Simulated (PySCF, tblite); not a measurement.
# C8H8N2Se, a complex of two parts: infrared bands, NMR shifts, interaction energy and core binding energies, part 2 of 4

tblite 0.8.0 and PySCF 2.14.0. Atoms count from 0, parts from 1.

## 5. Counterpoise and decomposition: PBE0-D3(BJ)/def2-SVP

What the job is given:

```
{"job": {"kind": "inter", "xc": "PBE0", "basis": "def2-SVP", "disp": "d3bj", "pairs": false}, "charge": 0, "multiplicity": 1, "parts": [{"atoms": "0-8", "charge": 0, "multiplicity": 1}, {"atoms": "9-18", "charge": 0, "multiplicity": 1}]}
C     -0.505527     0.602991     0.884360
C     -1.308456     0.124522    -0.179519
C     -0.718346    -0.822353    -0.950835
Se     0.996757    -1.221261    -0.375002
C      0.724861     0.037380     0.958956
H     -0.847358     1.352150     1.577400
H     -2.307030     0.486232    -0.359110
H     -1.148899    -1.322667    -1.799408
H      1.488456     0.254498     1.684095
C     -3.439432    -2.359468     0.886544
C     -3.239950    -1.555961     2.001629
N     -2.123152    -1.619025     2.709615
C     -1.201026    -2.475869     2.301205
C     -1.396808    -3.274528     1.180910
N     -2.518530    -3.218835     0.479555
H     -4.351293    -2.321725     0.306101
H     -3.984428    -0.849578     2.342493
H     -0.294387    -2.520393     2.888565
H     -0.648826    -3.977652     0.839401
```

With the program's defaults for keys left out, this is: PBE0-D3(BJ)/def2-SVP interaction energy, counterpoise and uncorrected, gas phase.

What it wrote:

```text
part 1, own basis, geometry of the cluster
coarse grid: 37944 points
cycle   1  E = -2555.4591398427  dE = -6.513e-02  |g| = 3.254e-01  |ddm| = 3.527e+00
cycle   2  E = -2555.4296477626  dE =  2.949e-02  |g| = 4.523e-01  |ddm| = 8.438e-01
cycle   3  E = -2555.4855923965  dE = -5.594e-02  |g| = 6.227e-02  |ddm| = 6.119e-01
cycle   4  E = -2555.4867306176  dE = -1.138e-03  |g| = 2.629e-02  |ddm| = 1.238e-01
cycle   5  E = -2555.4868987916  dE = -1.682e-04  |g| = 7.709e-03  |ddm| = 3.025e-02
cycle   6  E = -2555.4869166828  dE = -1.789e-05  |g| = 1.861e-03  |ddm| = 1.164e-02
cycle   7  E = -2555.4869173042  dE = -6.215e-07  |g| = 1.694e-04  |ddm| = 1.835e-03
final grid: 79400 points
cycle   8  E = -2555.4869234156  dE = -1.734e-08  |g| = 1.608e-04  |ddm| = 8.617e-04
cycle   9  E = -2555.4869234084  dE =  7.123e-09  |g| = 2.090e-04  |ddm| = 4.348e-04
cycle  10  E = -2555.4869234210  dE = -1.252e-08  |g| = 5.087e-05  |ddm| = 3.000e-04
cycle  11  E = -2555.4869234215  dE = -5.321e-10  |g| = 5.079e-06  |ddm| = 5.493e-05
converged SCF energy = -2555.4869234215

part 2, own basis, geometry of the cluster
coarse grid: 8952 points
cycle   1  E = -263.7670267642  dE =  1.086e+00  |g| = 2.503e-01  |ddm| = 3.623e+00
cycle   2  E = -263.7647821709  dE =  2.245e-03  |g| = 2.922e-01  |ddm| = 6.531e-01
cycle   3  E = -263.7828270514  dE = -1.804e-02  |g| = 5.694e-02  |ddm| = 3.046e-01
cycle   4  E = -263.7835006537  dE = -6.736e-04  |g| = 9.773e-03  |ddm| = 4.450e-02
cycle   5  E = -263.7835233873  dE = -2.273e-05  |g| = 3.416e-03  |ddm| = 1.365e-02
cycle   6  E = -263.7835261833  dE = -2.796e-06  |g| = 3.719e-04  |ddm| = 3.677e-03
final grid: 88304 points
cycle   7  E = -263.8148357423  dE = -2.373e-05  |g| = 5.352e-03  |ddm| = 1.889e-02
cycle   8  E = -263.8148351300  dE =  6.123e-07  |g| = 5.833e-03  |ddm| = 1.175e-02
cycle   9  E = -263.8148429868  dE = -7.857e-06  |g| = 1.111e-03  |ddm| = 5.968e-03
cycle  10  E = -263.8148432676  dE = -2.808e-07  |g| = 1.771e-04  |ddm| = 1.032e-03
cycle  11  E = -263.8148432722  dE = -4.569e-09  |g| = 1.053e-04  |ddm| = 2.352e-04
cycle  12  E = -263.8148432748  dE = -2.610e-09  |g| = 2.171e-05  |ddm| = 1.147e-04
cycle  13  E = -263.8148432749  dE = -1.134e-10  |g| = 3.401e-06  |ddm| = 2.411e-05
converged SCF energy = -263.8148432749

part 1, own basis, relaxed alone
coarse grid: 37944 points
cycle   1  E = -2555.4592299679  dE = -6.795e-02  |g| = 3.251e-01  |ddm| = 3.526e+00
cycle   2  E = -2555.4297147344  dE =  2.952e-02  |g| = 4.521e-01  |ddm| = 8.431e-01
cycle   3  E = -2555.4856288657  dE = -5.591e-02  |g| = 6.217e-02  |ddm| = 6.114e-01
cycle   4  E = -2555.4867632096  dE = -1.134e-03  |g| = 2.633e-02  |ddm| = 1.237e-01
cycle   5  E = -2555.4869319882  dE = -1.688e-04  |g| = 7.724e-03  |ddm| = 3.030e-02
cycle   6  E = -2555.4869499504  dE = -1.796e-05  |g| = 1.859e-03  |ddm| = 1.164e-02
cycle   7  E = -2555.4869505700  dE = -6.196e-07  |g| = 1.678e-04  |ddm| = 1.831e-03
final grid: 79400 points
cycle   8  E = -2555.4869368334  dE = -1.842e-08  |g| = 1.464e-04  |ddm| = 1.175e-03
cycle   9  E = -2555.4869368286  dE =  4.753e-09  |g| = 1.794e-04  |ddm| = 3.854e-04
cycle  10  E = -2555.4869368375  dE = -8.923e-09  |g| = 4.742e-05  |ddm| = 2.604e-04
cycle  11  E = -2555.4869368380  dE = -4.711e-10  |g| = 4.366e-06  |ddm| = 5.339e-05
converged SCF energy = -2555.4869368380

part 2, own basis, relaxed alone
coarse grid: 8952 points
cycle   1  E = -263.7673336571  dE =  1.084e+00  |g| = 2.504e-01  |ddm| = 3.624e+00
cycle   2  E = -263.7651086407  dE =  2.225e-03  |g| = 2.921e-01  |ddm| = 6.533e-01
cycle   3  E = -263.7831357732  dE = -1.803e-02  |g| = 5.706e-02  |ddm| = 3.046e-01
cycle   4  E = -263.7838124921  dE = -6.767e-04  |g| = 9.743e-03  |ddm| = 4.454e-02
cycle   5  E = -263.7838350904  dE = -2.260e-05  |g| = 3.399e-03  |ddm| = 1.362e-02
cycle   6  E = -263.7838378787  dE = -2.788e-06  |g| = 2.444e-04  |ddm| = 3.636e-03
final grid: 88304 points
cycle   7  E = -263.8148447919  dE = -2.546e-05  |g| = 5.243e-03  |ddm| = 2.196e-02
cycle   8  E = -263.8148447798  dE =  1.212e-08  |g| = 5.502e-03  |ddm| = 1.155e-02
cycle   9  E = -263.8148518450  dE = -7.065e-06  |g| = 1.013e-03  |ddm| = 5.676e-03
cycle  10  E = -263.8148520719  dE = -2.270e-07  |g| = 1.631e-04  |ddm| = 8.968e-04
cycle  11  E = -263.8148520772  dE = -5.247e-09  |g| = 2.379e-05  |ddm| = 1.285e-04
cycle  12  E = -263.8148520772  dE = -2.080e-11  |g| = 2.106e-05  |ddm| = 4.248e-05
converged SCF energy = -263.8148520772

cluster
final grid: 167704 points
cycle   1  E = -2819.3007942469  dE = -3.657e-03  |g| = 2.723e-02  |ddm| = 5.496e-01
cycle   2  E = -2819.3005538949  dE =  2.404e-04  |g| = 4.084e-02  |ddm| = 8.311e-02
cycle   3  E = -2819.3010181504  dE = -4.643e-04  |g| = 5.713e-03  |ddm| = 4.832e-02
cycle   4  E = -2819.3010260630  dE = -7.913e-06  |g| = 1.292e-03  |ddm| = 7.257e-03
cycle   5  E = -2819.3010263414  dE = -2.784e-07  |g| = 9.449e-04  |ddm| = 2.527e-03
cycle   6  E = -2819.3010265611  dE = -2.196e-07  |g| = 1.874e-04  |ddm| = 1.130e-03
cycle   7  E = -2819.3010265690  dE = -7.949e-09  |g| = 8.089e-05  |ddm| = 2.797e-04
cycle   8  E = -2819.3010265708  dE = -1.754e-09  |g| = 1.970e-05  |ddm| = 1.156e-04
cycle   9  E = -2819.3010265709  dE = -9.913e-11  |g| = 9.537e-06  |ddm| = 3.212e-05
converged SCF energy = -2819.3010265709

part 1 in the basis of the cluster
final grid: 167704 points
cycle   1  E = -2555.4882997143  dE = -1.377e-03  |g| = 3.860e-03  |ddm| = 2.853e-01
cycle   2  E = -2555.4883090358  dE = -9.321e-06  |g| = 2.407e-03  |ddm| = 1.653e-02
cycle   3  E = -2555.4883101632  dE = -1.127e-06  |g| = 1.276e-03  |ddm| = 3.880e-03
cycle   4  E = -2555.4883105854  dE = -4.222e-07  |g| = 5.581e-04  |ddm| = 2.135e-03
cycle   5  E = -2555.4883106586  dE = -7.322e-08  |g| = 8.639e-05  |ddm| = 7.448e-04
cycle   6  E = -2555.4883106603  dE = -1.735e-09  |g| = 3.318e-05  |ddm| = 1.178e-04
cycle   7  E = -2555.4883106606  dE = -2.856e-10  |g| = 7.109e-06  |ddm| = 4.010e-05
converged SCF energy = -2555.4883106606

part 2 in the basis of the cluster
final grid: 167704 points
cycle   1  E = -263.8161242978  dE = -1.280e-03  |g| = 4.008e-03  |ddm| = 3.947e-01
cycle   2  E = -263.8161334218  dE = -9.124e-06  |g| = 2.447e-03  |ddm| = 2.064e-02
cycle   3  E = -263.8161345461  dE = -1.124e-06  |g| = 1.327e-03  |ddm| = 3.807e-03
cycle   4  E = -263.8161348919  dE = -3.458e-07  |g| = 4.786e-04  |ddm| = 1.444e-03
cycle   5  E = -263.8161349447  dE = -5.279e-08  |g| = 7.259e-05  |ddm| = 4.673e-04
cycle   6  E = -263.8161349458  dE = -1.089e-09  |g| = 3.079e-05  |ddm| = 1.001e-04
cycle   7  E = -263.8161349460  dE = -2.336e-10  |g| = 4.068e-06  |ddm| = 3.355e-05
converged SCF energy = -263.8161349460

Interaction energy (kcal/mol)
  counterpoise       -2.833
  uncorrected        -4.514
  dispersion part    -4.978
  deformation         0.015
  binding            -2.818

Decomposition of the uncorrected value (kcal/mol)
  electrostatic      -2.886
  Pauli               5.792
  orbital            -2.441
  dispersion         -4.978

Charge of each part in the cluster: 0.002 -0.002
```

It took 1.8 min on 1 thread of Arm Neoverse N1, shared host; peak memory 0.65 GiB.

Contacts at this geometry (a selection, picked against the atoms' radii; other short pairs can be missing):

| atoms | distance (Å) | kind (by distance and angle) | angle (°) |
| --- | --- | --- | --- |
| C2···C13 | 3.32 | inside the van der Waals sum | – |

The decomposition goes in steps from the parts' own densities: electrostatics between them unchanged, then the rise on making their orbitals orthogonal (called Pauli here; it holds the exchange-correlation between the parts too, so it can be small or negative at long range), then orbital relaxation, then the dispersion term. Charges of the parts share the cluster's density out in proportion to the parts' own densities.

The SCF energies in the log hold no dispersion term; the tabulated energies do.

The parts:

| part | SMILES | deformation (kcal/mol) | HOMO alone (eV) | charge in the cluster (e) |
| --- | --- | --- | --- | --- |
| 1 | c1cc[se]c1 | 0.01 | -6.82 | 0.002 |
| 2 | c1cnccn1 | 0.01 | -7.13 | -0.002 |

## 6. Core-electron binding energies: SCAN, X2C

Same as in step 5 but for these lines:

```diff
@@ -1,2 +1,2 @@
-{"job": {"kind": "inter", "xc": "PBE0", "basis": "def2-SVP", "disp": "d3bj", "pairs": false}, "charge": 0, "multiplicity": 1, "parts": [{"atoms": "0-8", "charge": 0, "multiplicity": 1}, {"atoms": "9-18", "charge": 0, "multiplicity": 1}]}
+{"job": {"kind": "xps", "holes": 3}, "charge": 0, "multiplicity": 1, "parts": [{"atoms": "0-8", "charge": 0, "multiplicity": 1}, {"atoms": "9-18", "charge": 0, "multiplicity": 1}]}
 C     -0.505527     0.602991     0.884360
```

Method: delta-SCF UKS SCAN, pcX-2 on the ionised atom, pcseg-1 elsewhere, spin-free X2C.

What it wrote:

```text
ground state, core basis on atom 1 (C), 238 functions
  cycle   1  E = -2842.38367525  |g| = 5.32e-01
  cycle   2  E = -2842.25657882  |g| = 8.39e-01
  cycle   3  E = -2842.44846789  |g| = 1.94e-01
  cycle   4  E = -2842.45926663  |g| = 8.15e-02
  cycle   5  E = -2842.46089135  |g| = 3.44e-02
  cycle   6  E = -2842.46118366  |g| = 1.13e-02
  cycle   7  E = -2842.46120984  |g| = 4.84e-03
  cycle   8  E = -2842.46121526  |g| = 1.20e-03
  cycle   9  E = -2842.46121570  |g| = 1.08e-03
  cycle  10  E = -2842.46121479  |g| = 1.29e-04
  E(ground) = -2842.49349922 Eh
hole in C 1s of atom 1
  cycle   1  E = -2831.20988082  |g| = 1.52e+00
  cycle   2  E = -2829.12012957  |g| = 2.26e+00
  cycle   3  E = -2831.30577573  |g| = 8.67e-01
  cycle   4  E = -2831.69479021  |g| = 4.40e-01
  cycle   5  E = -2831.76040751  |g| = 2.43e-01
  cycle   6  E = -2831.78995889  |g| = 1.08e-01
  cycle   7  E = -2831.79556544  |g| = 3.77e-02
  cycle   8  E = -2831.79623685  |g| = 1.53e-02
  cycle   9  E = -2831.79636637  |g| = 9.42e-03
  cycle  10  E = -2831.79644360  |g| = 4.15e-03
  cycle  11  E = -2831.79649200  |g| = 3.40e-03
  cycle  12  E = -2831.79651534  |g| = 2.58e-03
  cycle  13  E = -2831.79653315  |g| = 1.68e-03
  cycle  14  E = -2831.79653785  |g| = 9.17e-04
  cycle  15  E = -2831.79653852  |g| = 6.37e-04
  cycle  16  E = -2831.79653796  |g| = 4.51e-04
  E(ion) = -2831.82836539 Eh   <S^2> = 0.7950   hole on atom = 1.000   binding energy = 290.213 eV
ground state, core basis on atom 2 (C), 238 functions
  cycle   1  E = -2842.46269346  |g| = 6.18e-02
  cycle   2  E = -2842.46222184  |g| = 5.05e-02
  cycle   3  E = -2842.46236721  |g| = 4.30e-02
  cycle   4  E = -2842.46281800  |g| = 1.54e-02
  cycle   5  E = -2842.46288706  |g| = 2.48e-03
  cycle   6  E = -2842.46289078  |g| = 7.33e-04
  cycle   7  E = -2842.46288855  |g| = 2.03e-04
  E(ground) = -2842.49519029 Eh
hole in C 1s of atom 2
  cycle   1  E = -2831.18997493  |g| = 1.52e+00
  cycle   2  E = -2828.32640656  |g| = 2.53e+00
  cycle   3  E = -2831.17139732  |g| = 9.69e-01
  cycle   4  E = -2831.59890659  |g| = 5.70e-01
  cycle   5  E = -2831.73958210  |g| = 2.96e-01
  cycle   6  E = -2831.78304628  |g| = 1.35e-01
  cycle   7  E = -2831.79176799  |g| = 4.09e-02
  cycle   8  E = -2831.79259231  |g| = 1.73e-02
  cycle   9  E = -2831.79277231  |g| = 8.82e-03
  cycle  10  E = -2831.79284396  |g| = 4.83e-03
  cycle  11  E = -2831.79290367  |g| = 4.33e-03
  cycle  12  E = -2831.79294620  |g| = 3.09e-03
  cycle  13  E = -2831.79296978  |g| = 2.06e-03
  cycle  14  E = -2831.79298028  |g| = 1.09e-03
  cycle  15  E = -2831.79298076  |g| = 5.55e-04
  cycle  16  E = -2831.79298038  |g| = 2.57e-04
  E(ion) = -2831.82405504 Eh   <S^2> = 0.8094   hole on atom = 1.000   binding energy = 290.376 eV
ground state, core basis on atom 13 (C), 238 functions
  cycle   1  E = -2842.46255074  |g| = 5.88e-02
  cycle   2  E = -2842.46237690  |g| = 3.27e-02
  cycle   3  E = -2842.46218483  |g| = 4.08e-02
  cycle   4  E = -2842.46262137  |g| = 1.13e-02
  cycle   5  E = -2842.46265975  |g| = 2.01e-03
  cycle   6  E = -2842.46266054  |g| = 8.27e-04
  cycle   7  E = -2842.46266216  |g| = 1.84e-04
  E(ground) = -2842.49485840 Eh
hole in C 1s of atom 13
  cycle   1  E = -2831.17331387  |g| = 1.52e+00
  cycle   2  E = -2828.78272135  |g| = 2.48e+00
  cycle   3  E = -2831.43621618  |g| = 7.52e-01
  cycle   4  E = -2831.59461467  |g| = 5.48e-01
  cycle   5  E = -2831.71564896  |g| = 2.57e-01
  cycle   6  E = -2831.75157246  |g| = 9.83e-02
  cycle   7  E = -2831.75663696  |g| = 2.83e-02
  cycle   8  E = -2831.75703497  |g| = 1.60e-02
  cycle   9  E = -2831.75719929  |g| = 7.96e-03
  cycle  10  E = -2831.75726174  |g| = 4.88e-03
  cycle  11  E = -2831.75732533  |g| = 4.35e-03
  cycle  12  E = -2831.75737532  |g| = 3.48e-03
  cycle  13  E = -2831.75743373  |g| = 2.66e-03
  cycle  14  E = -2831.75747323  |g| = 1.91e-03
  cycle  15  E = -2831.75748408  |g| = 1.42e-03
  cycle  16  E = -2831.75748603  |g| = 8.55e-04
  cycle  17  E = -2831.75748710  |g| = 6.60e-04
  cycle  18  E = -2831.75748686  |g| = 5.37e-04
  cycle  19  E = -2831.75748778  |g| = 3.62e-04
  E(ion) = -2831.78770385 Eh   <S^2> = 0.8183   hole on atom = 1.000   binding energy = 291.357 eV

== part 1 alone, relaxed ==
ground state, core basis on atom 1 (C), 134 functions
  cycle   1  E = -2578.16013879  |g| = 4.38e-01
  cycle   2  E = -2578.05464071  |g| = 7.26e-01
  cycle   3  E = -2578.20588336  |g| = 1.42e-01
  cycle   4  E = -2578.21254968  |g| = 4.60e-02
  cycle   5  E = -2578.21304678  |g| = 2.07e-02
  cycle   6  E = -2578.21315487  |g| = 5.36e-03
  cycle   7  E = -2578.21316629  |g| = 2.18e-03
  cycle   8  E = -2578.21316788  |g| = 1.27e-03
  cycle   9  E = -2578.21316846  |g| = 6.80e-05
  E(ground) = -2578.22917982 Eh
hole in C 1s of atom 1
  cycle   1  E = -2566.96356418  |g| = 1.52e+00
  cycle   2  E = -2565.67297929  |g| = 2.10e+00
  cycle   3  E = -2567.25056629  |g| = 6.75e-01
  cycle   4  E = -2567.35394483  |g| = 5.51e-01
  cycle   5  E = -2567.53286328  |g| = 1.49e-01
  cycle   6  E = -2567.54108718  |g| = 8.50e-02
  cycle   7  E = -2567.54547886  |g| = 1.50e-02
  cycle   8  E = -2567.54564106  |g| = 6.25e-03
  cycle   9  E = -2567.54570622  |g| = 3.86e-03
  cycle  10  E = -2567.54576146  |g| = 2.30e-03
  cycle  11  E = -2567.54578085  |g| = 2.30e-03
  cycle  12  E = -2567.54578818  |g| = 9.25e-04
  cycle  13  E = -2567.54579054  |g| = 3.97e-04
  E(ion) = -2567.56156183 Eh   <S^2> = 0.7913   hole on atom = 1.000   binding energy = 290.281 eV
ground state, core basis on atom 2 (C), 134 functions
  cycle   1  E = -2578.21471684  |g| = 6.10e-02
  cycle   2  E = -2578.21435285  |g| = 4.55e-02
  cycle   3  E = -2578.21439336  |g| = 4.20e-02
  cycle   4  E = -2578.21483428  |g| = 1.27e-02
  cycle   5  E = -2578.21488289  |g| = 1.85e-03
  cycle   6  E = -2578.21488315  |g| = 6.79e-04
  cycle   7  E = -2578.21488475  |g| = 1.58e-04
  E(ground) = -2578.23088867 Eh
hole in C 1s of atom 2
  cycle   1  E = -2566.94321325  |g| = 1.52e+00
  cycle   2  E = -2565.53737059  |g| = 2.18e+00
  cycle   3  E = -2567.31167143  |g| = 6.33e-01
  cycle   4  E = -2567.38173857  |g| = 5.00e-01
  cycle   5  E = -2567.53227603  |g| = 1.36e-01
  cycle   6  E = -2567.54091606  |g| = 3.21e-02
  cycle   7  E = -2567.54134102  |g| = 2.11e-02
  cycle   8  E = -2567.54160768  |g| = 1.02e-02
  cycle   9  E = -2567.54169946  |g| = 5.13e-03
  cycle  10  E = -2567.54175848  |g| = 4.10e-03
  cycle  11  E = -2567.54181079  |g| = 2.66e-03
  cycle  12  E = -2567.54185329  |g| = 1.42e-03
  cycle  13  E = -2567.54186006  |g| = 6.62e-04
  cycle  14  E = -2567.54186131  |g| = 2.18e-04
  E(ion) = -2567.55701762 Eh   <S^2> = 0.8065   hole on atom = 1.000   binding energy = 290.451 eV

== part 2 alone, relaxed ==
ground state, core basis on atom 4 (C), 135 functions
  cycle   1  E = -264.24624009  |g| = 3.12e-01
  cycle   2  E = -264.23878373  |g| = 3.60e-01
  cycle   3  E = -264.26843792  |g| = 1.08e-01
  cycle   4  E = -264.27077704  |g| = 2.88e-02
  cycle   5  E = -264.27096397  |g| = 9.56e-03
  cycle   6  E = -264.27097394  |g| = 6.99e-03
  cycle   7  E = -264.27098670  |g| = 5.18e-04
  cycle   8  E = -264.27098735  |g| = 5.96e-04
  cycle   9  E = -264.27098778  |g| = 6.17e-05
  E(ground) = -264.28393031 Eh
hole in C 1s of atom 4
  cycle   1  E = -252.97470006  |g| = 1.51e+00
  cycle   2  E = -251.55899820  |g| = 2.24e+00
  cycle   3  E = -253.28981371  |g| = 6.90e-01
  cycle   4  E = -253.39287601  |g| = 5.45e-01
  cycle   5  E = -253.54085765  |g| = 1.52e-01
  cycle   6  E = -253.54860600  |g| = 7.42e-02
  cycle   7  E = -253.55138993  |g| = 2.14e-02
  cycle   8  E = -253.55164982  |g| = 9.37e-03
  cycle   9  E = -253.55172496  |g| = 6.05e-03
  cycle  10  E = -253.55178001  |g| = 4.31e-03
  cycle  11  E = -253.55185136  |g| = 2.84e-03
  cycle  12  E = -253.55190532  |g| = 1.36e-03
  cycle  13  E = -253.55191288  |g| = 8.36e-04
  cycle  14  E = -253.55191566  |g| = 6.24e-04
  cycle  15  E = -253.55191534  |g| = 1.98e-04
  E(ion) = -253.56353314 Eh   <S^2> = 0.8063   hole on atom = 1.000   binding energy = 291.717 eV
```

It took 3.5 min on 1 thread of Arm Neoverse N1, shared host; peak memory 0.64 GiB.

Binding energies by hole, beside the orbital energy of the ground state; the difference holds orbital relaxation and, for a density functional, its self-interaction error:

| hole | stands for | environment | ΔSCF (eV) | −ε (eV) | ⟨S²⟩ |
| --- | --- | --- | --- | --- | --- |
| C1s on C1 | C1 | carbon bonded to 2 C, H | 290.21 | 273.8 | 0.795 |
| C1s on C2 | C2 | carbon bonded to C, Se, H | 290.38 | 274.4 | 0.809 |
| C1s on C13 | C13 | carbon bonded to C, N, H | 291.36 | 274.8 | 0.818 |

Against the parts alone, each relaxed by itself:

| hole | alone (eV) | in the cluster | change (eV) |
| --- | --- | --- | --- |
| C1s on C1 | 290.28 | 290.21 | -0.07 |
| C1s on C2 | 290.45 | 290.38 | -0.07 |
| C1s on C13 | 291.72 | 291.36 | -0.36 |

[end of part 2 of 4]
